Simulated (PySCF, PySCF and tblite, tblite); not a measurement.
# C₅H₈N₄: a path driven as rotation about a bond, and NMR exchange

Aim: the barrier and rate of rotation about a bond in C₅H₈N₄ (`CN(C)c1cnnnc1`), and what it does to NMR lines.

Computed with tblite 0.8.0 (tight binding) and PySCF 2.14.0 (DFT, with response routines of our own); each step states its level. Atoms count from 0 throughout.

## 1. The starting structure

17 atoms, charge 0, multiplicity 1; geometry from: force field or distance geometry start.

Bonds of the start (Å): C0–H10 1.10, C0–H11 1.09, C0–H9 1.11, C0–N1 1.45, C2–H12 1.11, C2–H13 1.09, C2–H14 1.09, C3–C4 1.37, C3–C8 1.39, C4–H15 1.09, C4–N5 1.35, C8–H16 1.08, N1–C2 1.46, N1–C3 1.40, N5–N6 1.30, N6–N7 1.30, N7–C8 1.35.

## 2. GFN2-xTB relaxation, start minimum

Job settings and geometry (Å):

```
{"job": {"xc": "GFN2-xTB", "basis": "xTB", "kind": "relax"}, "charge": 0, "multiplicity": 1}
C     -1.345300     1.408100     0.107100
N     -0.768500     0.091600     0.298600
C     -1.645600    -1.050100     0.062600
C      0.600800    -0.068000     0.069300
C      1.515600     0.949900     0.002000
N      2.841100     0.801700    -0.220800
N      3.326400    -0.397500    -0.350300
N      2.575800    -1.451800    -0.258700
C      1.247300    -1.292200    -0.048800
H     -2.427200     1.405100     0.352800
H     -1.249600     1.732700    -0.934900
H     -0.900800     2.150500     0.772300
H     -2.697400    -0.792100     0.314800
H     -1.389500    -1.903500     0.687500
H     -1.627000    -1.336700    -0.992300
H      1.224900     1.991800     0.110800
H      0.711900    -2.227500     0.018100
```

On the command line:

```bash
$ OMP_NUM_THREADS=1 python ens_run.py task.json out
```

This one command runs the whole study; its stages follow in the order run.

Standard output:

```text
step      E/eV     max force
  0    -718.63500    2.802
  1    -718.76502    1.083
  2    -718.79243    0.335
  3    -718.81162    0.362
  4    -718.83600    0.587
  5    -718.84777    0.337
  6    -718.85206    0.127
  7    -718.85417    0.131
  8    -718.85595    0.153
  9    -718.85734    0.091
 10    -718.85847    0.072
 11    -718.85950    0.105
 12    -718.86044    0.122
 13    -718.86120    0.075
 14    -718.86181    0.053
 15    -718.86245    0.065
 16    -718.86319    0.107
 17    -718.86400    0.107
 18    -718.86481    0.065
 19    -718.86557    0.073
 20    -718.86617    0.058
 21    -718.86656    0.048
 22    -718.86681    0.032
 23    -718.86702    0.044
 24    -718.86729    0.057
 25    -718.86766    0.049
 26    -718.86809    0.047
 27    -718.86856    0.053
 28    -718.86910    0.054
 29    -718.86968    0.063
 30    -718.87021    0.067
 31    -718.87059    0.052
 32    -718.87086    0.044
 33    -718.87111    0.043
 34    -718.87139    0.043
 35    -718.87175    0.038
 36    -718.87217    0.054
 37    -718.87260    0.055
 38    -718.87298    0.047
 39    -718.87335    0.046
 40    -718.87381    0.055
 41    -718.87442    0.077
 42    -718.87495    0.063
 43    -718.87520    0.029
 44    -718.87525    0.015
 45    -718.87528    0.018
 46    -718.87531    0.015
 47    -718.87534    0.009
 48    -718.87535    0.008
 49    -718.87536    0.007
 50    -718.87537    0.007
 51    -718.87538    0.007
 52    -718.87539    0.006
 53    -718.87540    0.006
 54    -718.87540    0.006
 55    -718.87541    0.008
 56    -718.87543    0.015
 57    -718.87546    0.019
 58    -718.87551    0.018
 59    -718.87556    0.017
 60    -718.87562    0.021
 61    -718.87569    0.022
 62    -718.87577    0.027
 63    -718.87587    0.027
 64    -718.87599    0.030
 65    -718.87613    0.034
 66    -718.87632    0.035
 67    -718.87654    0.045
 68    -718.87672    0.031
 69    -718.87581    0.125
 70    -718.87685    0.015
 71    -718.87688    0.008
 72    -718.87691    0.012
 73    -718.87692    0.010
 74    -718.87693    0.007
 75    -718.87694    0.006
 76    -718.87695    0.006
 77    -718.87696    0.006
 78    -718.87697    0.005
 79    -718.87697    0.005
 80    -718.87698    0.004
 81    -718.87698    0.003
 82    -718.87698    0.003
 83    -718.87698    0.002
```

The energy fell by 0.242 eV, and the atoms moved 0.20 Å (root mean square).

## 3. Relaxed scan, rotation

Job settings and geometry (Å):

```
{"job": {"xc": "GFN2-xTB", "basis": "xTB", "coordinate": [["t", [4, 3, 1, 0], 0.25], ["t", [4, 3, 1, 2], 0.25], ["t", [8, 3, 1, 0], 0.25], ["t", [8, 3, 1, 2], 0.25]], "kind": "drive"}, "charge": 0, "multiplicity": 1}
C     -1.327842     1.418609     0.136310
N     -0.762164     0.092380     0.058470
C     -1.629389    -1.061749     0.086973
C      0.574108    -0.068163    -0.043832
C      1.497359     0.999987    -0.079003
N      2.792549     0.799807    -0.178418
N      3.286521    -0.394758    -0.249670
N      2.519630    -1.437558    -0.225902
C      1.213862    -1.324437    -0.128123
H     -2.409429     1.347911     0.215006
H     -1.084658     2.000952    -0.757015
H     -0.952740     1.953016     1.013742
H     -2.662928    -0.737146     0.172717
H     -1.397961    -1.703866     0.941555
H     -1.528216    -1.650598    -0.829152
H      1.194084     2.035578    -0.026444
H      0.670215    -2.257936    -0.117123
```

Standard output:

```text
point  coordinate     E/eV
  0    -75.200     -718.86377
  1    -60.900     -718.79211
  2    -46.400     -718.66515
  3    -31.800     -718.47169
  4    -15.700     -718.41153
  5      0.000     -718.36713
  6     15.800     -718.41104
  7     31.300     -718.53137
  8     46.300     -718.67836
  9     60.800     -718.79130
 10     75.300     -718.84394
 11     90.100     -718.85738
```

The highest point is number 5, 11.5 kcal/mol above the first.

## 4. Nudged elastic band, leg 1

Changed since step 3:

```diff
@@ -1,2 +1,2 @@
-{"job": {"xc": "GFN2-xTB", "basis": "xTB", "coordinate": [["t", [4, 3, 1, 0], 0.25], ["t", [4, 3, 1, 2], 0.25], ["t", [8, 3, 1, 0], 0.25], ["t", [8, 3, 1, 2], 0.25]], "kind": "drive"}, "charge": 0, "multiplicity": 1}
+{"job": {"xc": "GFN2-xTB", "basis": "xTB", "kind": "neb"}, "charge": 0, "multiplicity": 1}
 C     -1.327842     1.418609     0.136310
```

Standard output:

```text
image   E - E0 / eV
  0       0.0000
  1       0.0590
  2       0.3437
  3       0.5089
  4       0.2704
  5       0.0289
  6       0.0002
```

The highest point is number 3, 11.7 kcal/mol above the first.

## 5. Saddle search, leg 1

Job settings and geometry (Å):

```
{"job": {"xc": "GFN2-xTB", "basis": "xTB", "kind": "saddle"}, "charge": 0, "multiplicity": 1}
C     -1.366574     1.086452    -0.736193
N     -0.857958    -0.209170    -0.320951
C     -1.532358    -0.716708     0.860483
C      0.555127    -0.202241    -0.167625
C      1.268151     0.542579     0.772182
N      2.590407     0.482348     0.835708
N      3.252465    -0.270167     0.025383
N      2.675728    -0.990020    -0.875968
C      1.356938    -0.981869    -0.999816
H     -2.405193     0.962137    -1.040239
H     -0.792182     1.436097    -1.592902
H     -1.320598     1.846694     0.056642
H     -1.395854    -0.082302     1.748076
H     -1.157184    -1.715521     1.080136
H     -2.596989    -0.783388     0.642227
H      0.792112     1.201219     1.486802
H      0.933962    -1.606141    -1.773944
```

Standard output:

```text
step      E/eV     max force
  0    -718.36812   0.0117
  1    -718.36954   0.0648
  2    -718.36942   0.0185
  3    -718.36970   0.0366
  4    -718.36975   0.0046
  5    -718.36976   0.0020
lowest wavenumbers (cm-1): -101.7 96.9 180.3 201.8 228.0 237.0
```

Point group Cs; 1 imaginary mode, 102i cm⁻¹, carried by C0, C2, C4, C8. Steps downhill from it reached both ends.

## 6. Saddle search, other pyramid

Job settings and geometry (Å):

```
{"job": {"xc": "GFN2-xTB", "basis": "xTB", "kind": "saddle"}, "charge": 0, "multiplicity": 1}
C     -1.434294    -1.503970    -0.042283
N     -0.856965    -0.201956    -0.325184
C     -1.264925     0.316130    -1.618900
C      0.555876    -0.198612    -0.169468
C      1.270404     0.546504     0.768917
N      2.592342     0.480819     0.834915
N      3.252621    -0.277740     0.028841
N      2.674205    -1.000598    -0.869081
C      1.355725    -0.987115    -0.995283
H     -2.517948    -1.397601    -0.020988
H     -1.096892    -1.836069     0.938588
H     -1.171338    -2.269231    -0.786675
H     -0.990263    -0.339151    -2.458059
H     -0.807234     1.292862    -1.770155
H     -2.347473     0.435441    -1.610923
H      0.795862     1.207575     1.482276
H      0.931246    -1.614355    -1.766199
```

Standard output:

```text
step      E/eV     max force
  0    -718.32662   0.4936
  1    -718.36550   0.1125
  2    -718.36964   0.0264
  3    -718.36975   0.0060
  4    -718.36976   0.0000
lowest wavenumbers (cm-1): -101.7 97.0 180.5 202.1 228.2 237.0
```

Point group Cs; 1 imaginary mode, 102i cm⁻¹, carried by C2, C0, C8, C4. Steps downhill from it reached both ends.

## 7. Shieldings, start: PBE0/pcSseg-1 in tetrahydrofuran

Job settings and geometry (Å):

```
{"job": {"kind": "nmr", "xc": "PBE0", "basis": "pcSseg-1", "solvent": "tetrahydrofuran", "pop": false}, "charge": 0, "multiplicity": 1}
C     -1.327842     1.418609     0.136310
N     -0.762164     0.092380     0.058470
C     -1.629389    -1.061749     0.086973
C      0.574108    -0.068163    -0.043832
C      1.497359     0.999987    -0.079003
N      2.792549     0.799807    -0.178418
N      3.286521    -0.394758    -0.249670
N      2.519630    -1.437558    -0.225902
C      1.213862    -1.324437    -0.128123
H     -2.409429     1.347911     0.215006
H     -1.084658     2.000952    -0.757015
H     -0.952740     1.953016     1.013742
H     -2.662928    -0.737146     0.172717
H     -1.397961    -1.703866     0.941555
H     -1.528216    -1.650598    -0.829152
H      1.194084     2.035578    -0.026444
H      0.670215    -2.257936    -0.117123
```

Standard output:

```text
coarse grid: 14640 points
cycle   1  E = -413.6868620333  dE =  1.655e+00  |g| = 3.392e-01  |ddm| = 3.997e+00
cycle   2  E = -413.6956993363  dE = -8.837e-03  |g| = 2.763e-01  |ddm| = 6.801e-01
cycle   3  E = -413.7094550695  dE = -1.376e-02  |g| = 1.099e-01  |ddm| = 3.245e-01
cycle   4  E = -413.7118895893  dE = -2.435e-03  |g| = 2.922e-02  |ddm| = 1.045e-01
cycle   5  E = -413.7120776761  dE = -1.881e-04  |g| = 1.071e-02  |ddm| = 3.609e-02
cycle   6  E = -413.7121010637  dE = -2.339e-05  |g| = 4.297e-03  |ddm| = 1.123e-02
cycle   7  E = -413.7121046691  dE = -3.605e-06  |g| = 4.905e-04  |ddm| = 3.003e-03
final grid: 142984 points
cycle   8  E = -413.7600677712  dE = -6.692e-05  |g| = 7.740e-03  |ddm| = 4.759e-02
cycle   9  E = -413.7600689660  dE = -1.195e-06  |g| = 7.562e-03  |ddm| = 1.450e-02
cycle  10  E = -413.7600822147  dE = -1.325e-05  |g| = 1.301e-03  |ddm| = 6.593e-03
cycle  11  E = -413.7600826030  dE = -3.883e-07  |g| = 3.551e-04  |ddm| = 1.307e-03
cycle  12  E = -413.7600826291  dE = -2.618e-08  |g| = 1.366e-04  |ddm| = 4.029e-04
cycle  13  E = -413.7600826332  dE = -4.109e-09  |g| = 4.384e-05  |ddm| = 1.528e-04
cycle  14  E = -413.7600826336  dE = -3.730e-10  |g| = 1.349e-05  |ddm| = 4.003e-05
converged SCF energy = -413.7600826336

GIAO shielding tensors (ppm)
atom      isotropic    diamagn.    paramagn.     s11        s22        s33       span
  0 C      146.105     246.704    -100.599    121.307    132.324    184.684     63.376
  1 N      187.251     334.097    -146.846    141.539    192.632    227.582     86.042
  2 C      146.106     246.706    -100.601    121.319    132.324    184.674     63.355
  3 C       44.628     256.365    -211.737    -24.537     -7.288    165.708    190.245
  4 C       47.438     249.546    -202.108    -58.876     46.838    154.353    213.229
  5 N     -144.830     324.985    -469.815   -459.062   -226.162    250.735    709.796
  6 N     -169.618     313.741    -483.358   -513.811   -203.744    208.702    722.513
  7 N     -144.814     324.983    -469.798   -458.987   -226.168    250.713    709.700
  8 C       47.427     249.555    -202.128    -58.896     46.823    154.355    213.250
  9 H       28.487      30.021      -1.534     23.591     28.077     33.792     10.201
 10 H       28.355      30.176      -1.821     24.581     25.450     35.034     10.453
 11 H       28.347      30.181      -1.834     24.560     25.461     35.021     10.460
 12 H       28.488      30.024      -1.536     23.592     28.078     33.793     10.201
 13 H       28.351      30.183      -1.832     24.570     25.456     35.028     10.458
 14 H       28.353      30.180      -1.828     24.574     25.455     35.028     10.454
 15 H       22.975      31.073      -8.098     18.773     20.040     30.112     11.339
 16 H       22.976      31.081      -8.105     18.774     20.039     30.116     11.342
```

Run time: 68 s. Hardware: 1 thread of Intel Xeon at 2.50GHz, shared host; peak memory 0.95 GiB.

This run: HOMO -6.60 eV, LUMO -1.24 eV; dipole 10.52 D.

## 8. Shieldings, saddle of leg 1: PBE0/pcSseg-1 in tetrahydrofuran

Job settings and geometry (Å):

```
{"job": {"kind": "nmr", "xc": "PBE0", "basis": "pcSseg-1", "solvent": "tetrahydrofuran", "pop": false}, "charge": 0, "multiplicity": 1}
C     -1.364907     1.097491    -0.727698
N     -0.856965    -0.201956    -0.325184
C     -1.534455    -0.722610     0.848899
C      0.555876    -0.198612    -0.169468
C      1.270404     0.546504     0.768917
N      2.592342     0.480819     0.834915
N      3.252621    -0.277740     0.028841
N      2.674205    -1.000598    -0.869081
C      1.355725    -0.987115    -0.995283
H     -2.417403     0.986067    -0.984429
H     -0.823544     1.431669    -1.611717
H     -1.273960     1.863590     0.055700
H     -1.452208    -0.066484     1.727395
H     -1.116128    -1.697269     1.096704
H     -2.588712    -0.846977     0.605414
H      0.795862     1.207575     1.482276
H      0.931246    -1.614355    -1.766199
```

Standard output:

```text
coarse grid: 14640 points
cycle   1  E = -413.6618293667  dE =  1.595e+00  |g| = 3.824e-01  |ddm| = 4.013e+00
cycle   2  E = -413.6699381926  dE = -8.109e-03  |g| = 3.268e-01  |ddm| = 6.908e-01
cycle   3  E = -413.6904841998  dE = -2.055e-02  |g| = 1.064e-01  |ddm| = 3.368e-01
cycle   4  E = -413.6925615064  dE = -2.077e-03  |g| = 2.808e-02  |ddm| = 8.593e-02
cycle   5  E = -413.6927096817  dE = -1.482e-04  |g| = 8.547e-03  |ddm| = 2.608e-02
cycle   6  E = -413.6927236428  dE = -1.396e-05  |g| = 3.372e-03  |ddm| = 9.470e-03
cycle   7  E = -413.6927263030  dE = -2.660e-06  |g| = 5.273e-04  |ddm| = 3.336e-03
final grid: 142984 points
cycle   8  E = -413.7397847261  dE = -4.065e-05  |g| = 7.052e-03  |ddm| = 4.006e-02
cycle   9  E = -413.7397852224  dE = -4.964e-07  |g| = 6.958e-03  |ddm| = 1.474e-02
cycle  10  E = -413.7397971722  dE = -1.195e-05  |g| = 9.379e-04  |ddm| = 6.982e-03
cycle  11  E = -413.7397973677  dE = -1.955e-07  |g| = 2.451e-04  |ddm| = 1.071e-03
cycle  12  E = -413.7397973787  dE = -1.095e-08  |g| = 1.072e-04  |ddm| = 2.723e-04
cycle  13  E = -413.7397973813  dE = -2.631e-09  |g| = 2.956e-05  |ddm| = 1.197e-04
cycle  14  E = -413.7397973815  dE = -1.864e-10  |g| = 8.231e-06  |ddm| = 3.046e-05
converged SCF energy = -413.7397973815

GIAO shielding tensors (ppm)
atom      isotropic    diamagn.    paramagn.     s11        s22        s33       span
  0 C      139.465     247.884    -108.419    112.638    123.706    182.052     69.414
  1 N      221.221     325.012    -103.791    177.534    239.372    246.757     69.223
  2 C      139.473     247.880    -108.407    112.640    123.729    182.049     69.409
  3 C       28.742     258.531    -229.789    -72.311      3.160    155.377    227.688
  4 C       29.816     249.994    -220.179   -108.757     34.963    163.242    271.999
  5 N     -159.172     325.678    -484.850   -494.630   -229.184    246.297    740.928
  6 N     -236.161     312.408    -548.568   -684.528   -233.274    209.320    893.847
  7 N     -165.610     325.319    -490.929   -503.134   -229.003    235.306    738.439
  8 C       27.995     246.551    -218.556    -96.323     37.352    142.957    239.279
  9 H       28.731      29.909      -1.177     24.577     26.339     35.279     10.702
 10 H       29.029      30.479      -1.450     24.812     27.027     35.248     10.436
 11 H       28.895      30.673      -1.778     24.346     27.728     34.612     10.266
 12 H       28.893      30.671      -1.779     24.338     27.730     34.609     10.271
 13 H       29.026      30.475      -1.449     24.806     27.023     35.247     10.441
 14 H       28.732      29.907      -1.175     24.579     26.340     35.275     10.696
 15 H       21.941      30.955      -9.014     17.039     18.382     30.401     13.363
 16 H       22.307      30.057      -7.750     17.907     19.334     29.680     11.773
```

Run time: 74 s. Hardware: 1 thread of Intel Xeon at 2.50GHz, shared host; peak memory 0.95 GiB.

This run: HOMO -6.77 eV, LUMO -1.80 eV; dipole 7.20 D.

## 9. The path in numbers

Job settings and geometry (Å):

```
{"job": {"smiles": "CN(C)c1cnnnc1", "charge": 0, "mult": 1, "motion": "rotation", "what": "aryl amine", "atoms": [3, 1], "drives": [{"terms": [["t", [4, 3, 1, 0], 0.25], ["t", [4, 3, 1, 2], 0.25], ["t", [8, 3, 1, 0], 0.25], ["t", [8, 3, 1, 2], 0.25]], "by": 180, "n": 12}], "flip": [3, 1], "study": "path", "level": {"kind": "nmr", "xc": "PBE0", "basis": "pcSseg-1", "solvent": "tetrahydrofuran"}, "fields": [60, 90, 270], "first": 3, "seed": 295, "kind": "path"}, "charge": 0, "multiplicity": 1}
C     -1.327842     1.418609     0.136310
N     -0.762164     0.092380     0.058470
C     -1.629389    -1.061749     0.086973
C      0.574108    -0.068163    -0.043832
C      1.497359     0.999987    -0.079003
N      2.792549     0.799807    -0.178418
N      3.286521    -0.394758    -0.249670
N      2.519630    -1.437558    -0.225902
C      1.213862    -1.324437    -0.128123
H     -2.409429     1.347911     0.215006
H     -1.084658     2.000952    -0.757015
H     -0.952740     1.953016     1.013742
H     -2.662928    -0.737146     0.172717
H     -1.397961    -1.703866     0.941555
H     -1.528216    -1.650598    -0.829152
H      1.194084     2.035578    -0.026444
H      0.670215    -2.257936    -0.117123
```

Standard output:

```text
stationary points (kcal/mol above the start)
  n  kind          group   xTB      DFT    lowest mode
  0  minimum      C2v      0.00     0.00      44.6
  1  saddle       Cs      11.70    12.65    -101.7
  2  minimum      C2       0.00     0.00      45.6

GFN2-xTB energies: T/K, barrier G, reaction G (kcal/mol), k forward, k back (1/s)
 150.00    11.79     0.02   8.37e-05   4.42e-05
 200.00    11.95     0.02       1.45      0.762
 250.00    12.12     0.02        531        278
 298.15    12.28     0.03   2.49e+04    1.3e+04
 350.00    12.45     0.03   4.92e+05   2.57e+05
 400.00    12.61     0.03   4.29e+06   2.24e+06
 500.00    12.93     0.04   9.25e+07   4.81e+07

PBE0/pcSseg-1 + D3(BJ), IEF-PCM tetrahydrofuran energies: T/K, barrier G, reaction G (kcal/mol), k forward, k back (1/s)
 150.00    12.74     0.01   3.41e-06   1.78e-06
 200.00    12.91     0.02      0.131     0.0685
 250.00    13.07     0.02       77.9       40.5
 298.15    13.23     0.02   4.97e+03   2.59e+03
 350.00    13.40     0.03   1.25e+05   6.49e+04
 400.00    13.57     0.03   1.29e+06    6.7e+05
 500.00    13.89     0.04   3.54e+07   1.84e+07
```

Barriers by level (kcal/mol; entropies in cal/(mol K)). Zero-point and thermal terms come from xTB in every row. ΔG‡ leaves symmetry out; the rate counts equivalent paths (a factor of 4); effective ΔG‡, where given, is the barrier that would give that rate by Eyring's equation alone:

```tsv
level	ΔE‡	with zero-point	ΔH‡	ΔS‡	ΔG‡ (298 K)	ΔE of reaction	k at 298 K (1/s)	effective ΔG‡
GFN2-xTB	11.70	11.38	10.66	-5.4	12.28	0.00	2.5e+04	11.46
PBE0/pcSseg-1 + D3(BJ), IEF-PCM tetrahydrofuran	12.65	12.33	11.62	-5.4	13.23	0.00	5e+03	12.41
```

(Part 1 of 2 ends here.)
